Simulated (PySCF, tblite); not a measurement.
# C6H13GeNO: geometry, infrared bands and NMR shifts

Aim: predict the infrared bands and NMR shifts of C6H13GeNO (`C=C=C[C@H](OC)[GeH2][NH]C`).

The runs use tblite 0.8.0 and PySCF 2.14.0, with density-fitted response routines of our own; the level of theory stands in each step. All values are computed, except where a source is named. Atoms are numbered from 0 throughout.

## Step 1: Starting geometry

22 atoms, charge 0, multiplicity 1; geometry from: force field or distance geometry start.

Bonds of the start (Å): C0–C1 1.32, C1–C2 1.29, C2–C3 1.50, C3–O4 1.38, O4–C5 1.41, C3–Ge6 1.95, Ge6–N7 1.84, N7–C8 1.46, C0–H9 1.05, C0–H10 1.07, C2–H11 1.05, C3–H12 1.10, C5–H13 1.09, C5–H14 1.11, C5–H15 1.12, Ge6–H16 1.55, Ge6–H17 1.55, N7–H18 1.05, C8–H19 1.10, C8–H20 1.11, C8–H21 1.12.

## Step 2: Relaxing the molecule with GFN2-xTB

The job: settings as JSON, then the geometry in Å.

```
{"job": {"kind": "relax", "xc": "GFN2-xTB", "basis": "xTB"}, "charge": 0, "multiplicity": 1}
C      3.180000    -2.153000     0.794200
C      2.365400    -1.139600     1.046900
C      1.577000    -0.149300     1.298000
C      0.770200     0.333600     0.131100
O      0.415700     1.644500     0.368000
C      0.884200     2.512500    -0.633600
Ge    -0.867400    -0.710300     0.015700
N     -2.127900     0.115600    -1.036400
C     -3.452700    -0.455600    -0.838900
H      4.146200    -1.891500     0.476600
H      2.755700    -3.120900     0.929200
H      1.545500     0.238700     2.277600
H      1.356400     0.303900    -0.796100
H      0.464500     2.188300    -1.583700
H      1.990300     2.448700    -0.630100
H      0.619200     3.553600    -0.322100
H     -0.540800    -2.127300    -0.510300
H     -1.440000    -0.828900     1.455400
H     -2.188800     1.148600    -0.877900
H     -3.941900    -0.667000    -1.796900
H     -4.118500     0.218900    -0.256800
H     -3.402600    -1.444100    -0.312300
```

Command:

```bash
OMP_NUM_THREADS=1 python probes_run.py task.json out
```

One launch serves the whole session: the jobs run in the order shown.

Output:

```text
step      E/eV     max force
  0    -769.14509    3.009
  1    -769.30993    3.781
  2    -769.38245    2.722
  3    -769.46352    0.812
  4    -769.52001    0.570
  5    -769.58047    0.788
  6    -769.61070    0.542
  7    -769.63586    0.309
  8    -769.64969    0.281
  9    -769.66351    0.371
 10    -769.67487    0.246
 11    -769.68483    0.194
 12    -769.69368    0.241
 13    -769.70275    0.290
 14    -769.71198    0.266
 15    -769.72001    0.206
 16    -769.72525    0.195
 17    -769.72850    0.189
 18    -769.73128    0.124
 19    -769.73399    0.141
 20    -769.73658    0.113
 21    -769.73893    0.120
 22    -769.74116    0.098
 23    -769.74377    0.121
 24    -769.74729    0.153
 25    -769.75208    0.244
 26    -769.75798    0.279
 27    -769.76408    0.210
 28    -769.76923    0.141
 29    -769.77340    0.134
 30    -769.77723    0.201
 31    -769.78101    0.205
 32    -769.78500    0.149
 33    -769.78926    0.166
 34    -769.79369    0.186
 35    -769.79819    0.243
 36    -769.80291    0.240
 37    -769.80802    0.185
 38    -769.81422    0.224
 39    -769.82104    0.225
 40    -769.82999    0.227
 41    -769.83788    0.216
 42    -769.84525    0.215
 43    -769.85218    0.183
 44    -769.85831    0.181
 45    -769.86253    0.151
 46    -769.86499    0.166
 47    -769.86817    0.136
 48    -769.87133    0.108
 49    -769.87425    0.105
 50    -769.87645    0.120
 51    -769.87922    0.132
 52    -769.88224    0.170
 53    -769.88527    0.127
 54    -769.88736    0.102
 55    -769.88887    0.087
 56    -769.89012    0.099
 57    -769.89125    0.082
 58    -769.89221    0.070
 59    -769.89301    0.074
 60    -769.89378    0.074
 61    -769.89465    0.075
 62    -769.89568    0.069
 63    -769.89684    0.076
 64    -769.89811    0.098
 65    -769.89951    0.122
 66    -769.90093    0.121
 67    -769.90240    0.094
 68    -769.90394    0.086
 69    -769.90528    0.095
 70    -769.90657    0.090
 71    -769.90794    0.105
 72    -769.90926    0.109
 73    -769.91065    0.090
 74    -769.91219    0.096
 75    -769.91395    0.084
 76    -769.91586    0.107
 77    -769.91789    0.113
 78    -769.91960    0.110
 79    -769.92149    0.124
 80    -769.92296    0.106
 81    -769.92449    0.083
 82    -769.92513    0.076
 83    -769.92657    0.082
 84    -769.92755    0.088
 85    -769.92852    0.060
 86    -769.92909    0.044
 87    -769.92949    0.039
 88    -769.92984    0.052
 89    -769.93019    0.048
 90    -769.93052    0.040
 91    -769.93086    0.043
 92    -769.93119    0.077
 93    -769.93173    0.081
 94    -769.93257    0.058
 95    -769.93330    0.049
 96    -769.93380    0.059
 97    -769.93438    0.058
 98    -769.93502    0.054
 99    -769.93552    0.046
100    -769.93577    0.031
101    -769.93588    0.022
102    -769.93597    0.021
103    -769.93610    0.021
104    -769.93626    0.029
105    -769.93642    0.039
106    -769.93656    0.062
107    -769.93673    0.026
108    -769.93701    0.050
109    -769.93729    0.049
110    -769.93754    0.028
111    -769.93777    0.035
112    -769.93795    0.036
113    -769.93809    0.032
114    -769.93822    0.024
115    -769.93835    0.025
116    -769.93851    0.032
117    -769.93872    0.037
118    -769.93897    0.041
119    -769.93929    0.043
120    -769.93974    0.061
121    -769.94035    0.074
122    -769.94099    0.051
123    -769.94150    0.050
124    -769.94183    0.049
125    -769.94210    0.093
126    -769.94240    0.075
127    -769.94278    0.042
128    -769.94305    0.045
129    -769.94340    0.074
130    -769.94385    0.089
131    -769.94438    0.073
132    -769.94478    0.033
133    -769.94498    0.025
134    -769.94509    0.026
135    -769.94518    0.032
136    -769.94527    0.031
137    -769.94542    0.023
138    -769.94557    0.028
139    -769.94576    0.028
140    -769.94596    0.027
141    -769.94616    0.026
142    -769.94632    0.028
143    -769.94646    0.024
144    -769.94660    0.027
145    -769.94678    0.032
146    -769.94704    0.037
147    -769.94734    0.039
148    -769.94765    0.032
149    -769.94791    0.036
150    -769.94815    0.030
151    -769.94835    0.028
152    -769.94849    0.026
153    -769.94859    0.019
154    -769.94866    0.018
155    -769.94874    0.019
156    -769.94881    0.024
157    -769.94885    0.020
158    -769.94889    0.016
159    -769.94893    0.015
160    -769.94897    0.017
161    -769.94901    0.016
162    -769.94904    0.016
163    -769.94907    0.016
164    -769.94910    0.017
165    -769.94912    0.014
166    -769.94914    0.010
167    -769.94916    0.009
```

The steps of the relaxation: (not every step is listed)

```
step  energy from step 0 (eV)  largest force (eV/Å)
   0                   0.0000                3.0093
   1                  -0.1648                3.7808
   2                  -0.2374                2.7218
   3                  -0.3184                0.8117
   4                  -0.3749                0.5700
   5                  -0.4354                0.7882
   6                  -0.4656                0.5418
   7                  -0.4908                0.3085
   8                  -0.5046                0.2809
  23                  -0.5987                0.1211
  38                  -0.6691                0.2242
  53                  -0.7402                0.1274
  68                  -0.7589                0.0861
  83                  -0.7815                0.0823
  98                  -0.7899                0.0538
 113                  -0.7930                0.0317
 128                  -0.7980                0.0450
 143                  -0.8014                0.0243
 158                  -0.8038                0.0157
 162                  -0.8039                0.0160
 163                  -0.8040                0.0163
 164                  -0.8040                0.0171
 165                  -0.8040                0.0137
 166                  -0.8041                0.0097
 167                  -0.8041                0.0088
```

Close pairs (by a distance rule), those that changed most:

```
   bond  before (Å)  after (Å)  change (Å)
 C3–Ge6       1.945      1.999      +0.053
  C3–O4       1.378      1.419      +0.041
Ge6–H16       1.546      1.509      -0.037
 N7–H18       1.047      1.012      -0.035
Ge6–H17       1.554      1.521      -0.032
 C8–H21       1.121      1.089      -0.032
  C0–C1       1.325      1.294      -0.030
 C5–H15       1.119      1.089      -0.030
```

The next job starts from the end point, and lists it.

## Step 3: Infrared spectrum with GFN2-xTB

The job: settings as JSON, then the geometry in Å.

```
{"job": {"kind": "ir", "xc": "GFN2-xTB", "basis": "xTB"}, "charge": 0, "multiplicity": 1}
C      3.636633    -1.687948     0.574894
C      2.597361    -0.965324     0.845205
C      1.537604    -0.255164     1.081477
C      0.530892     0.113053     0.034924
O      0.230815     1.500235     0.026514
C      1.304388     2.310630    -0.380960
Ge    -1.269814    -0.668764     0.409864
N     -2.352872    -0.101310    -0.934392
C     -3.762008    -0.452853    -0.989974
H      4.580758    -1.245857     0.298514
H      3.610047    -2.764672     0.631311
H      1.322364     0.113146     2.076608
H      0.898896    -0.198657    -0.952946
H      1.612177     2.066001    -1.405467
H      2.168036     2.191395     0.283229
H      0.954444     3.340866    -0.341512
H     -1.301220    -2.176487     0.347356
H     -1.707655    -0.283947     1.815260
H     -2.213409     0.868923    -1.184374
H     -4.143616    -0.285675    -1.998970
H     -4.381874     0.113027    -0.286186
H     -3.862356    -1.511231    -0.752792
```

Output:

```text
mode    cm-1     km/mol
  1      22.6      0.67
  2      34.1      0.36
  3      64.6      0.50
  4      77.4      1.97
  5     115.4      0.74
  6     117.2      1.87
  7     161.3      1.65
  8     173.5      3.56
  9     191.8      1.04
 10     201.0      0.31
 11     254.6      7.37
 12     301.3      2.88
 13     317.3      9.27
 14     381.0     16.94
 15     442.5     58.85
 16     480.9     20.26
 17     513.7    124.79
 18     548.8     14.54
 19     590.3      1.32
 20     622.0    233.03
 21     695.3    172.93
 22     725.8     15.59
 23     832.2    164.42
 24     846.3     76.70
 25     852.4     20.29
 26     957.4     40.95
 27     973.3      3.12
 28    1021.5      2.36
 29    1052.6     42.51
 30    1080.1     97.48
 31    1093.3     47.06
 32    1115.9     36.81
 33    1121.8     12.29
 34    1137.0      1.51
 35    1147.5      3.52
 36    1185.8      9.89
 37    1259.5      9.56
 38    1320.9     39.54
 39    1331.3      6.21
 40    1403.3      0.82
 41    1419.0      4.83
 42    1439.5      2.87
 43    1467.3      4.09
 44    1488.8      4.79
 45    1490.9      3.56
 46    1500.2      2.26
 47    1828.2    376.29
 48    1947.0    436.21
 49    2086.6    144.33
 50    2844.8     60.42
 51    2903.5     48.35
 52    2905.6     80.42
 53    2929.7     41.83
 54    2973.3     64.12
 55    3006.3     28.53
 56    3021.6     25.90
 57    3028.6     22.08
 58    3071.5     22.70
 59    3077.2     17.31
 60    3397.4      5.69
```

Which atoms move in the most intense modes:

```
cm⁻¹  km/mol                                  atoms
 514   124.8            N7 44 %, H18 34 %, Ge6 11 %
 622   233.0  H18 31 %, H17 24 %, N7 15 %, Ge6 12 %
 695   172.9  H16 43 %, H18 18 %, H17 16 %, N7 14 %
 832   164.4                     H16 52 %, H17 40 %
1080    97.5              O4 51 %, C5 27 %, C3 14 %
1828   376.3                               H17 95 %
1947   436.2                               H16 95 %
2087   144.3              C1 67 %, C2 16 %, C0 15 %
```

## Step 4: NMR shieldings: PBE0/pcSseg-1

The job, as its differences from that of step 3:

```diff
@@ -1,2 +1,2 @@
-{"job": {"kind": "ir", "xc": "GFN2-xTB", "basis": "xTB"}, "charge": 0, "multiplicity": 1}
+{"job": {"kind": "nmr", "xc": "PBE0", "basis": "pcSseg-1"}, "charge": 0, "multiplicity": 1}
 C      3.636633    -1.687948     0.574894
```

With the program's defaults for keys left out, this is: GIAO PBE0/pcSseg-1 NMR shielding, non-relativistic, gas phase.

Output:

```text
coarse grid: 80936 points
cycle   1  E = -2442.2714598315  dE =  3.631e-01  |g| = 1.044e+00  |ddm| = 4.380e+00
cycle   2  E = -2442.1744718019  dE =  9.699e-02  |g| = 1.238e+00  |ddm| = 1.672e+00
cycle   3  E = -2442.3859807000  dE = -2.115e-01  |g| = 1.980e-01  |ddm| = 1.194e+00
cycle   4  E = -2442.3929100629  dE = -6.929e-03  |g| = 6.397e-02  |ddm| = 2.180e-01
cycle   5  E = -2442.3935023305  dE = -5.923e-04  |g| = 1.258e-02  |ddm| = 6.216e-02
cycle   6  E = -2442.3935301786  dE = -2.785e-05  |g| = 4.818e-03  |ddm| = 1.410e-02
cycle   7  E = -2442.3935355079  dE = -5.329e-06  |g| = 1.280e-03  |ddm| = 4.223e-03
final grid: 172328 points
cycle   8  E = -2442.3935248927  dE =  4.488e-07  |g| = 1.963e-03  |ddm| = 3.936e-03
cycle   9  E = -2442.3935230465  dE =  1.846e-06  |g| = 3.298e-03  |ddm| = 4.463e-03
cycle  10  E = -2442.3935258879  dE = -2.841e-06  |g| = 2.225e-04  |ddm| = 2.758e-03
cycle  11  E = -2442.3935258979  dE = -9.993e-09  |g| = 4.195e-05  |ddm| = 2.201e-04
cycle  12  E = -2442.3935258982  dE = -3.274e-10  |g| = 1.052e-05  |ddm| = 4.400e-05
converged SCF energy = -2442.3935258982

GIAO shielding tensors (ppm)
atom      isotropic    diamagn.    paramagn.     s11        s22        s33       span
  0 C      108.622     261.802    -153.180     21.513    133.498    170.855    149.343
  1 C      -33.172     265.100    -298.272    -66.698    -45.066     12.249     78.947
  2 C       91.891     260.090    -168.200     12.775    114.268    148.629    135.854
  3 C      106.802     250.440    -143.639     80.623     92.190    147.592     66.968
  4 O      304.136     401.681     -97.545    273.926    296.110    342.372     68.446
  5 C      127.290     245.047    -117.757     91.116    108.392    182.362     91.246
  6 Ge    1400.499    2758.135   -1357.637   1301.235   1345.949   1554.312    253.077
  7 N      259.845     328.413     -68.568    220.205    255.250    304.080     83.876
  8 C      151.930     239.153     -87.223    126.445    141.861    187.483     61.038
  9 H       26.735      28.910      -2.175     24.532     25.122     30.551      6.019
 10 H       26.797      30.704      -3.907     24.479     25.272     30.641      6.162
 11 H       26.399      31.949      -5.550     23.888     25.952     29.357      5.468
 12 H       27.692      35.589      -7.897     25.482     27.170     30.423      4.941
 13 H       28.740      30.841      -2.101     24.871     26.279     35.071     10.200
 14 H       27.867      30.226      -2.359     23.529     26.488     33.583     10.053
 15 H       28.001      29.487      -1.486     23.758     25.512     34.732     10.974
 16 H       27.349      31.620      -4.271     20.976     22.724     38.348     17.372
 17 H       26.912      31.369      -4.456     20.675     22.322     37.740     17.065
 18 H       32.034      37.640      -5.607     20.269     33.231     42.600     22.331
 19 H       28.703      26.326       2.377     23.214     26.271     36.624     13.410
 20 H       28.901      26.556       2.345     23.308     26.675     36.720     13.412
 21 H       29.223      27.578       1.645     24.617     27.102     35.951     11.334
```

It took 84 s on 1 thread of Arm Neoverse V1, shared host; peak memory 1.1 GiB.

Shifts follow as δ = σ(reference) − σ, with reference shieldings (ppm) from runs at the same level and on the same kind of geometry: 1H TMS 31.72, 13C TMS 186.9, 15N NH3 267.7, 17O H2O 336.1, 73Ge GeMe4 1331. The references are single molecules in the gas phase, so shifts against H2O, NH3, PH3, H3PO4 or CFCl3 are not on the usual liquid scales and can be off by tens of ppm. Atoms listed in one row are averaged.

```
        atoms                                              environment  σ (ppm)  δ (ppm)
           C1                              central carbon of an allene    -33.2    220.1
           C2                terminal carbon of a cumulated C=C=C unit     91.9     95.0
           C3                        allylic sp3 CH bonded to Ge and O    106.8     80.1
           C0                terminal carbon of a cumulated C=C=C unit    108.6     78.3
           C5                                methyl carbon bonded to O    127.3     59.6
           C8                                methyl carbon bonded to N    151.9     35.0
          H11  hydrogen on a terminal carbon of a cumulated C=C=C unit    26.40     5.32
      H9, H10  hydrogen on a terminal carbon of a cumulated C=C=C unit    26.77     4.95
          H17                   hydrogen on a germanium bonded to C, N    26.91     4.80
          H16                   hydrogen on a germanium bonded to C, N    27.35     4.37
          H12         hydrogen on an allylic sp3 CH bonded to Ge and O    27.69     4.03
H13, H14, H15                  hydrogen on a methyl carbon bonded to O    28.20     3.51
H19, H20, H21                  hydrogen on a methyl carbon bonded to N    28.94     2.77
          H18                   hydrogen on a nitrogen bonded to C, Ge    32.03    -0.32
           O4                                             ether oxygen    304.1     31.9
          Ge6                            germanium bonded to C, N, 2 H     1400      -70
           N7                              nitrogen bonded to C, Ge, H    259.8      7.9
```

The run also stored atomic charges by several schemes (e):

```
atoms  Mulliken    IAO  Hirshfeld  ESP fit
   C0     -0.15  -0.37      -0.12    -0.57
   C1     -0.09   0.03       0.00     0.16
   C2     -0.19  -0.22      -0.07    -0.32
   C3     -0.20  -0.14      -0.03    -0.02
   O4     -0.53  -0.40      -0.14    -0.24
   C5     -0.01  -0.20      -0.04    -0.19
  Ge6      0.72   0.77       0.36     0.33
   N7     -0.75  -0.64      -0.26    -0.66
   C8     -0.09  -0.30      -0.07    -0.05
```

Mayer bond orders: C0–C1 2.09, C1–C2 1.83, C2–C3 1.01, C3–O4 0.86, O4–C5 0.92, C3–Ge6 0.84, Ge6–N7 0.91, N7–C8 0.97.

Orbitals, density, ELF and potential are computed afterwards from the orbital file.

Frontier orbitals at PBE0/pcSseg-1, with the share of their density that lies nearest to each atom:

```
orbital  energy (eV)                                        lies on
   HOMO        -6.34          N7 63 %; H17, H18, H20 about 8 % each
   LUMO         0.05  C1 31 %; C2 20 %; H9, H10, H11 about 7 % each
```

ELF in a plane through or near 7 of the atoms.

Ten even steps from '0' (0.00) to '9' (1.00):
```
0000000000000000000000000000
0000000000000000000000000000
0000000000000000000000000000
0000000000000000000000000000
0000004400000039970000000000
0000037610000299994003100000
0000136522420189993069820000
0000356876750145451189820000
0001554714754644614257410000
0000110478585781248657971000
0000000366572262257638960000
0000000000016851038402420000
0000000048747387017300000000
0000000499925565000000000000
0000000289747300000000000000
0000000000499950000000000000
0000000000399950000000000000
0000000000025200000000000000
0000000000000000000000000000
0000000000000000000000000000
```
The map spans 14.3 Å across and 11.9 Å up, centred on the molecule. Atoms in the plane (x, y in Å): C1 (-2.7, 1.0), C3 (-0.5, -0.1), O4 (-0.2, -1.5), C5 (-1.2, -2.4), H14 (-2.2, -2.2), H15 (-0.8, -3.4), H16 (1.2, 2.3).

On the surface of density 0.002 e/bohr³ the electrostatic potential runs from -1.29 V near N7 to 0.92 V near H18.

## Step 5: Outcome

| quantity | value |
| --- | --- |
| strongest single infrared mode (GFN2-xTB) | 1947 cm⁻¹, 436 km/mol |
| zero-point energy (GFN2-xTB) | 106.6 kcal/mol |
| 13C shifts against TMS (PBE0/pcSseg-1) | 220.1, 95.0, 80.1, 78.3, 59.6, 35.0 ppm |
| 1H shifts against TMS (PBE0/pcSseg-1, means over atoms taken as alike) | 5.32, 4.95, 4.80, 4.37, 4.03, 3.51, 2.77, -0.32 ppm |
| 17O shifts against H2O (PBE0/pcSseg-1) | 31.9 ppm |
| 73Ge shifts against GeMe4 (PBE0/pcSseg-1) | -70 ppm |
| 15N shifts against NH3 (PBE0/pcSseg-1) | 7.9 ppm |
| surface potential, least and greatest | -1.29 V and 0.92 V |

The optimisation took 167 steps and gained 0.804 eV; among the close pairs (by a distance rule), C3–Ge6 changed most, from 1.945 to 1.999 Å. All 60 modes are real, so the xTB geometry is a minimum. The strongest single mode, at 1947 cm⁻¹, moves mainly H16. GFN2-xTB is a fitted tight-binding method: band positions and strengths are rough. Its intensities can rank the bands wrongly. C1 (central carbon of an allene) lies farthest downfield among carbon, at 220.1 ppm; the central sp carbon of an allene is among the most deshielded carbons of hydrocarbons. At PBE0/pcSseg-1: The widest tensor belongs to Ge6: span 253 ppm, with a paramagnetic part of -1358 ppm. Spin-orbit coupling is left out, which matters for shieldings and couplings at and beside the heavy atoms.
